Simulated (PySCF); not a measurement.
# MoO4 (-3): ligand-field states

Wanted: ligand-field states for MoO4 (-3).

Computed with PySCF 2.14.0 and routines of our own; the level stands in each step. Atoms count from 0.

## Step 1: The system as given

5 atoms, charge -3, states of the metal's open shell are computed; geometry from: model geometry, bond lengths from ionic radii.

## Step 2: Ligand-field states: state-averaged CASSCF in water

Job settings and geometry (Å):

```
{"job": {"kind": "lf", "basis": {"metal": "x2c-TZVPall", "ligand": "x2c-SVPall"}, "nevpt": true, "solvent": "water"}, "charge": -3, "metal": "Mo", "open_shell": "d1"}
Mo     0.000000     0.000000     0.000000
O      1.068098     1.068098     1.068098
O     -1.068098    -1.068098     1.068098
O     -1.068098     1.068098    -1.068098
O      1.068098    -1.068098    -1.068098
```

With the program's defaults for keys left out, this is: state-averaged CASSCF of the metal d shell, SC-NEVPT2 on the averaged canonical orbitals, state-interaction spin-orbit coupling.

Command:

```console
$ OMP_NUM_THREADS=1 python lf_run.py task.json out
```

One launch serves the whole session: the jobs run in the order shown.

The log of the run, shortened:

```text
basis functions 119, electrons 77, active (1e, 5o)
stage 1: DIIS on the effective Fock matrix, level shift 0.30
cycle   1  E = -4340.8392670420  dE = -4.341e+03  max|g| = 3.222e+00
cycle   2  E = -4341.9540599049  dE = -1.115e+00  max|g| = 1.655e+00
cycle   3  E = -4344.9488095324  dE = -2.995e+00  max|g| = 7.923e-01
cycle   4  E = -4342.3543128437  dE =  2.594e+00  max|g| = 1.257e+00
cycle   5  E = -4342.7496884006  dE = -3.954e-01  max|g| = 1.286e+00
cycle   6  E = -4344.0665579858  dE = -1.317e+00  max|g| = 9.452e-01
cycle   7  E = -4344.7347693573  dE = -6.682e-01  max|g| = 5.840e-01
cycle   8  E = -4344.9292553939  dE = -1.945e-01  max|g| = 6.017e-01
cycle   9  E = -4345.6150259150  dE = -6.858e-01  max|g| = 7.245e-01
cycle  10  E = -4345.8447138439  dE = -2.297e-01  max|g| = 3.614e-01
[... 9 cycles left out ...]
cycle  20  E = -4345.9059893016  dE = -5.535e-06  max|g| = 8.667e-04
cycle  21  E = -4345.9059916090  dE = -2.307e-06  max|g| = 5.284e-04
cycle  22  E = -4345.9059925830  dE = -9.741e-07  max|g| = 3.146e-04
cycle  23  E = -4345.9059929508  dE = -3.678e-07  max|g| = 1.851e-04
cycle  24  E = -4345.9059930897  dE = -1.389e-07  max|g| = 1.061e-04
cycle  25  E = -4345.9059931382  dE = -4.847e-08  max|g| = 6.038e-05
cycle  26  E = -4345.9059931541  dE = -1.600e-08  max|g| = 3.438e-05
cycle  27  E = -4345.9059931595  dE = -5.382e-09  max|g| = 1.930e-05
cycle  28  E = -4345.9059931613  dE = -1.760e-09  max|g| = 1.058e-05
cycle  29  E = -4345.9059931618  dE = -5.512e-10  max|g| = 5.753e-06
converged average energy = -4345.9059931618

 mult deg   label        CASSCF/cm-1   NEVPT2/cm-1
   2   2   2E                  0.0           0.0
   2   3   2T2             15569.1       13948.8

spin-orbit levels / cm-1
      0.00  x4  2E 1.00
  13940.33  x4  2T2 1.00
  14189.54  x2  2T2 1.00
```

Wall time 7.7 s (1 thread of Arm Neoverse V1, shared host); peak memory 0.32 GiB.

Warnings kept with the result: strongly covalent, metal-shell active space is small for this complex.

Key values:

```
             quantity     value
spin-orbit constant ζ  554 cm⁻¹
```

Powder susceptibility:

| T (K) | χT (cm³ K/mol) | μ(eff) |
| --- | --- | --- |
| 2 | 0.335 | 1.64 |
| 5 | 0.335 | 1.64 |
| 10 | 0.335 | 1.64 |
| 20 | 0.335 | 1.64 |
| 30 | 0.335 | 1.64 |
| 50 | 0.336 | 1.64 |
| 75 | 0.336 | 1.64 |
| 100 | 0.337 | 1.64 |
| 150 | 0.338 | 1.65 |
| 200 | 0.340 | 1.65 |
| 250 | 0.341 | 1.65 |
| 300 | 0.342 | 1.65 |

## Step 3: Ligand-field states: state-averaged CASSCF (bond length × 0.92) in water

Job settings and geometry (Å):

```
{"job": {"kind": "lf", "basis": {"metal": "x2c-TZVPall", "ligand": "x2c-SVPall"}, "nevpt": true, "solvent": "water", "reuse": true}, "charge": -3, "metal": "Mo", "open_shell": "d1"}
Mo     0.000000     0.000000     0.000000
O      0.982650     0.982650     0.982650
O     -0.982650    -0.982650     0.982650
O     -0.982650     0.982650    -0.982650
O      0.982650    -0.982650    -0.982650
```

Method: state-averaged CASSCF of the metal d shell, SC-NEVPT2 on the averaged canonical orbitals, state-interaction spin-orbit coupling.

The log of the run:

```text
basis functions 119, electrons 77, active (1e, 5o)
start from the orbitals of the previous structure
stage 1: DIIS on the effective Fock matrix, level shift 0.30
cycle   1  E = -4342.3386274001  dE = -4.342e+03  max|g| = 7.858e+00
cycle   2  E = -4345.6380259323  dE = -3.299e+00  max|g| = 6.267e-01
cycle   3  E = -4345.7774063499  dE = -1.394e-01  max|g| = 2.601e-01
cycle   4  E = -4345.8481026422  dE = -7.070e-02  max|g| = 5.328e-02
cycle   5  E = -4345.8527366193  dE = -4.634e-03  max|g| = 3.085e-02
cycle   6  E = -4345.8547983829  dE = -2.062e-03  max|g| = 1.890e-02
cycle   7  E = -4345.8564802045  dE = -1.682e-03  max|g| = 1.255e-02
cycle   8  E = -4345.8579718891  dE = -1.492e-03  max|g| = 7.993e-03
cycle   9  E = -4345.8593509580  dE = -1.379e-03  max|g| = 5.936e-03
cycle  10  E = -4345.8610723303  dE = -1.721e-03  max|g| = 6.526e-03
...
cycle 110  E = -4345.8914648013  dE = -7.774e-07  max|g| = 3.410e-04
cycle 111  E = -4345.8914656279  dE = -8.266e-07  max|g| = 4.210e-04
cycle 112  E = -4345.8914662693  dE = -6.414e-07  max|g| = 2.709e-04
cycle 113  E = -4345.8914666816  dE = -4.123e-07  max|g| = 1.228e-04
cycle 114  E = -4345.8914669478  dE = -2.661e-07  max|g| = 1.248e-04
cycle 115  E = -4345.8914671550  dE = -2.072e-07  max|g| = 1.832e-04
cycle 116  E = -4345.8914673140  dE = -1.590e-07  max|g| = 1.335e-04
cycle 117  E = -4345.8914674155  dE = -1.015e-07  max|g| = 9.261e-05
cycle 118  E = -4345.8914674640  dE = -4.852e-08  max|g| = 3.351e-05
cycle 119  E = -4345.8914674859  dE = -2.189e-08  max|g| = 3.637e-05
cycle 120  E = -4345.8914675013  dE = -1.540e-08  max|g| = 3.978e-05
not converged, last average energy = -4345.8914675013

 mult deg   label        CASSCF/cm-1   NEVPT2/cm-1
   2   1   2D                  0.0           0.0
   2   1   2D               9234.9        3305.2
   2   1   2D               5049.7        6641.0
   2   1   2D               5133.7        6704.9
   2   1   2D               5276.5        6816.6

spin-orbit levels / cm-1
      0.00  x2  2D 1.00
   3303.20  x2  2D 1.00
   6641.11  x2  2D 1.00
   6705.51  x2  2D 1.00
   6817.92  x2  2D 1.00
```

Run time: 17 s. Hardware: 1 thread of Arm Neoverse V1, shared host; peak memory 0.32 GiB.

**What went wrong.** The run did not converge. Numbers from the part that failed are no properties of the molecule.

## Step 4: Ligand-field states: state-averaged CASSCF (bond length × 0.96) in water

Job settings and geometry (Å):

```
{"job": {"kind": "lf", "basis": {"metal": "x2c-TZVPall", "ligand": "x2c-SVPall"}, "nevpt": true, "solvent": "water", "reuse": true}, "charge": -3, "metal": "Mo", "open_shell": "d1"}
Mo     0.000000     0.000000     0.000000
O      1.025374     1.025374     1.025374
O     -1.025374    -1.025374     1.025374
O     -1.025374     1.025374    -1.025374
O      1.025374    -1.025374    -1.025374
```

With the program's defaults for keys left out, this is: state-averaged CASSCF of the metal d shell, SC-NEVPT2 on the averaged canonical orbitals, state-interaction spin-orbit coupling.

The log of the run, shortened:

```text
basis functions 119, electrons 77, active (1e, 5o)
start from the orbitals of the previous structure
stage 1: DIIS on the effective Fock matrix, level shift 0.30
cycle   1  E = -4344.8021847323  dE = -4.345e+03  max|g| = 4.628e+00
cycle   2  E = -4345.7880697008  dE = -9.859e-01  max|g| = 3.173e-01
cycle   3  E = -4345.8507811801  dE = -6.271e-02  max|g| = 7.745e-02
cycle   4  E = -4345.8696478319  dE = -1.887e-02  max|g| = 6.881e-02
cycle   5  E = -4345.8821073007  dE = -1.246e-02  max|g| = 4.091e-02
cycle   6  E = -4345.8905559901  dE = -8.449e-03  max|g| = 2.245e-02
cycle   7  E = -4345.8971193327  dE = -6.563e-03  max|g| = 1.386e-02
cycle   8  E = -4345.8996493397  dE = -2.530e-03  max|g| = 8.053e-03
cycle   9  E = -4345.9008394788  dE = -1.190e-03  max|g| = 4.344e-03
cycle  10  E = -4345.9014601971  dE = -6.207e-04  max|g| = 2.943e-03
[... 6 cycles left out ...]
cycle  17  E = -4345.9022664007  dE = -2.031e-05  max|g| = 5.016e-04
cycle  18  E = -4345.9022775603  dE = -1.116e-05  max|g| = 3.296e-04
cycle  19  E = -4345.9022826423  dE = -5.082e-06  max|g| = 2.051e-04
cycle  20  E = -4345.9022846509  dE = -2.009e-06  max|g| = 1.460e-04
cycle  21  E = -4345.9022854170  dE = -7.660e-07  max|g| = 1.032e-04
cycle  22  E = -4345.9022856760  dE = -2.590e-07  max|g| = 7.061e-05
cycle  23  E = -4345.9022857528  dE = -7.683e-08  max|g| = 4.142e-05
cycle  24  E = -4345.9022857763  dE = -2.351e-08  max|g| = 2.315e-05
cycle  25  E = -4345.9022857838  dE = -7.456e-09  max|g| = 1.249e-05
cycle  26  E = -4345.9022857858  dE = -2.008e-09  max|g| = 7.271e-06
converged average energy = -4345.9022857858

 mult deg   label        CASSCF/cm-1   NEVPT2/cm-1
   2   2   2E                  0.0           0.0
   2   3   2T2             16808.0       13227.0

spin-orbit levels / cm-1
      0.00  x4  2E 1.00
  13262.44  x4  2T2 1.00
  13362.32  x2  2T2 1.00
```

Run time: 5.5 s. Hardware: 1 thread of Arm Neoverse V1, shared host; peak memory 0.32 GiB.

Warnings kept with the result: an active orbital is not mainly the metal shell.

An active orbital is only 59 % metal, under the run's own bar for a metal shell, so levels, ζ, ground spin and magnetism of this run may not be those of the metal's shell and are not read here.

## Step 5: Ligand-field states: state-averaged CASSCF (bond length × 1.04) in water

Job settings and geometry (Å):

```
{"job": {"kind": "lf", "basis": {"metal": "x2c-TZVPall", "ligand": "x2c-SVPall"}, "nevpt": true, "solvent": "water", "reuse": true}, "charge": -3, "metal": "Mo", "open_shell": "d1"}
Mo     0.000000     0.000000     0.000000
O      1.110822     1.110822     1.110822
O     -1.110822    -1.110822     1.110822
O     -1.110822     1.110822    -1.110822
O      1.110822    -1.110822    -1.110822
```

With the program's defaults for keys left out, this is: state-averaged CASSCF of the metal d shell, SC-NEVPT2 on the averaged canonical orbitals, state-interaction spin-orbit coupling.

The log of the run:

```text
basis functions 119, electrons 77, active (1e, 5o)
start from the orbitals of the previous structure
stage 1: DIIS on the effective Fock matrix, level shift 0.30
cycle   1  E = -4343.3693454069  dE = -4.343e+03  max|g| = 6.612e+00
cycle   2  E = -4345.7568717636  dE = -2.388e+00  max|g| = 5.004e-01
cycle   3  E = -4345.8606902252  dE = -1.038e-01  max|g| = 9.733e-02
cycle   4  E = -4345.8732100423  dE = -1.252e-02  max|g| = 3.858e-02
cycle   5  E = -4345.8759959780  dE = -2.786e-03  max|g| = 3.385e-02
cycle   6  E = -4345.8771780357  dE = -1.182e-03  max|g| = 2.027e-02
cycle   7  E = -4345.8777160592  dE = -5.380e-04  max|g| = 1.305e-02
cycle   8  E = -4345.8778937027  dE = -1.776e-04  max|g| = 8.708e-03
cycle   9  E = -4345.8779611258  dE = -6.742e-05  max|g| = 5.593e-03
cycle  10  E = -4345.8779894955  dE = -2.837e-05  max|g| = 3.328e-03
cycle  11  E = -4345.8779981077  dE = -8.612e-06  max|g| = 1.940e-03
cycle  12  E = -4345.8780005134  dE = -2.406e-06  max|g| = 1.108e-03
cycle  13  E = -4345.8780011885  dE = -6.750e-07  max|g| = 6.336e-04
cycle  14  E = -4345.8780014037  dE = -2.153e-07  max|g| = 3.574e-04
cycle  15  E = -4345.8780014724  dE = -6.869e-08  max|g| = 1.976e-04
cycle  16  E = -4345.8780014927  dE = -2.026e-08  max|g| = 1.082e-04
cycle  17  E = -4345.8780014988  dE = -6.199e-09  max|g| = 5.946e-05
cycle  18  E = -4345.8780015012  dE = -2.355e-09  max|g| = 3.267e-05
cycle  19  E = -4345.8780015021  dE = -9.304e-10  max|g| = 1.773e-05
cycle  20  E = -4345.8780015024  dE = -2.765e-10  max|g| = 9.724e-06
converged average energy = -4345.8780015024

 mult deg   label        CASSCF/cm-1   NEVPT2/cm-1
   2   2   2E                  0.0           0.0
   2   3   2T2             14085.3       12993.6

spin-orbit levels / cm-1
      0.00  x4  2E 1.00
  12954.85  x4  2T2 1.00
  13322.03  x2  2T2 1.00
```

It took 4.8 s on 1 thread of Arm Neoverse V1, shared host; peak memory 0.32 GiB.

Warnings kept with the result: strongly covalent, metal-shell active space is small for this complex.

In short:

```csv
quantity,value
spin-orbit constant ζ,581 cm⁻¹
```

Powder susceptibility:

```
T (K)  χT (cm³ K/mol)  μ(eff)
    2           0.328    1.62
   20           0.329    1.62
  100           0.331    1.63
  300           0.338    1.64
```

## Step 6: Ligand-field states: state-averaged CASSCF (bond length × 1.08) in water

Job settings and geometry (Å):

```
{"job": {"kind": "lf", "basis": {"metal": "x2c-TZVPall", "ligand": "x2c-SVPall"}, "nevpt": true, "solvent": "water", "reuse": true}, "charge": -3, "metal": "Mo", "open_shell": "d1"}
Mo     0.000000     0.000000     0.000000
O      1.153546     1.153546     1.153546
O     -1.153546    -1.153546     1.153546
O     -1.153546     1.153546    -1.153546
O      1.153546    -1.153546    -1.153546
```

With the program's defaults for keys left out, this is: state-averaged CASSCF of the metal d shell, SC-NEVPT2 on the averaged canonical orbitals, state-interaction spin-orbit coupling.

The log of the run:

```text
basis functions 119, electrons 77, active (1e, 5o)
start from the orbitals of the previous structure
stage 1: DIIS on the effective Fock matrix, level shift 0.30
cycle   1  E = -4345.4034708734  dE = -4.345e+03  max|g| = 2.206e+00
cycle   2  E = -4345.8047977524  dE = -4.013e-01  max|g| = 2.056e-01
cycle   3  E = -4345.8241581844  dE = -1.936e-02  max|g| = 4.355e-02
cycle   4  E = -4345.8253592909  dE = -1.201e-03  max|g| = 4.715e-02
cycle   5  E = -4345.8272024350  dE = -1.843e-03  max|g| = 1.706e-02
cycle   6  E = -4345.8275318391  dE = -3.294e-04  max|g| = 9.108e-03
cycle   7  E = -4345.8275951191  dE = -6.328e-05  max|g| = 6.403e-03
cycle   8  E = -4345.8276164993  dE = -2.138e-05  max|g| = 4.327e-03
cycle   9  E = -4345.8276283394  dE = -1.184e-05  max|g| = 2.778e-03
cycle  10  E = -4345.8276322677  dE = -3.928e-06  max|g| = 1.732e-03
cycle  11  E = -4345.8276335133  dE = -1.246e-06  max|g| = 1.009e-03
cycle  12  E = -4345.8276339019  dE = -3.886e-07  max|g| = 5.747e-04
cycle  13  E = -4345.8276340327  dE = -1.308e-07  max|g| = 3.275e-04
cycle  14  E = -4345.8276340798  dE = -4.712e-08  max|g| = 1.839e-04
cycle  15  E = -4345.8276340967  dE = -1.687e-08  max|g| = 1.015e-04
cycle  16  E = -4345.8276341019  dE = -5.264e-09  max|g| = 5.549e-05
cycle  17  E = -4345.8276341034  dE = -1.469e-09  max|g| = 3.058e-05
cycle  18  E = -4345.8276341038  dE = -4.502e-10  max|g| = 1.662e-05
cycle  19  E = -4345.8276341040  dE = -1.510e-10  max|g| = 8.983e-06
converged average energy = -4345.8276341040

 mult deg   label        CASSCF/cm-1   NEVPT2/cm-1
   2   2   2E                  0.0           0.0
   2   3   2T2             12807.2       12028.0

spin-orbit levels / cm-1
      0.00  x4  2E 1.00
  11970.26  x4  2T2 1.00
  12419.45  x2  2T2 1.00
```

Run time: 4.6 s. Hardware: 1 thread of Arm Neoverse V1, shared host; peak memory 0.32 GiB.

Warnings kept with the result: strongly covalent, metal-shell active space is small for this complex.

In short:

```csv
quantity,value
spin-orbit constant ζ,597 cm⁻¹
```

Powder susceptibility:

```
T (K)  χT (cm³ K/mol)  μ(eff)
    2           0.323    1.61
   20           0.323    1.61
  100           0.326    1.61
  300           0.333    1.63
```

## Step 7: The runs side by side

From the NEVPT2 states (cm⁻¹; the spread is that of the fitted one-electron ligand-field levels):

```csv
step,setting,ground state,next state,orbital spread,ζ,"μ(eff), 300 K"
2,as given,2E,2T2 at 13949,13949,554,1.65
5,bond length × 1.04,2E,2T2 at 12994,12994,581,1.64
6,bond length × 1.08,2E,2T2 at 12028,12028,597,1.63
```

## Step 8: Results

| quantity | value |
| --- | --- |
| spin-orbit constant ζ (step 2, state-averaged CASSCF in water) | 554 cm⁻¹ |
| ground multiplicity, μ(eff) at 300 K (step 2, 4 donors at 1.85 Å) | 2, 1.65 μB |
| ground multiplicity, μ(eff) at 300 K (step 5, 4 donors at 1.92 Å) | 2, 1.64 μB |
| ground multiplicity, μ(eff) at 300 K (step 6, 4 donors at 2.00 Å) | 2, 1.63 μB |
| runs | 1 failed, 0 ended on unsound input |

In step 2 ζ is 56 % of the free ion's 986 cm⁻¹: an effective value, diluted by mixing with the ligands. In step 2, χT goes from 0.33 at 2 K to 0.34 cm³ K/mol at 300 K: nearly flat, so one level governs the whole range. Step 4 is set aside: its active space failed the test for the metal's shell. The spread of the ligand-field levels runs from 12028 cm⁻¹ (bond length × 1.08) to 13949 cm⁻¹ (as given); μ(eff) at 300 K: 1.63 to 1.65 μB. The bonding is strongly covalent, and an active space of the metal's shell alone is small for it, so these values are rough.
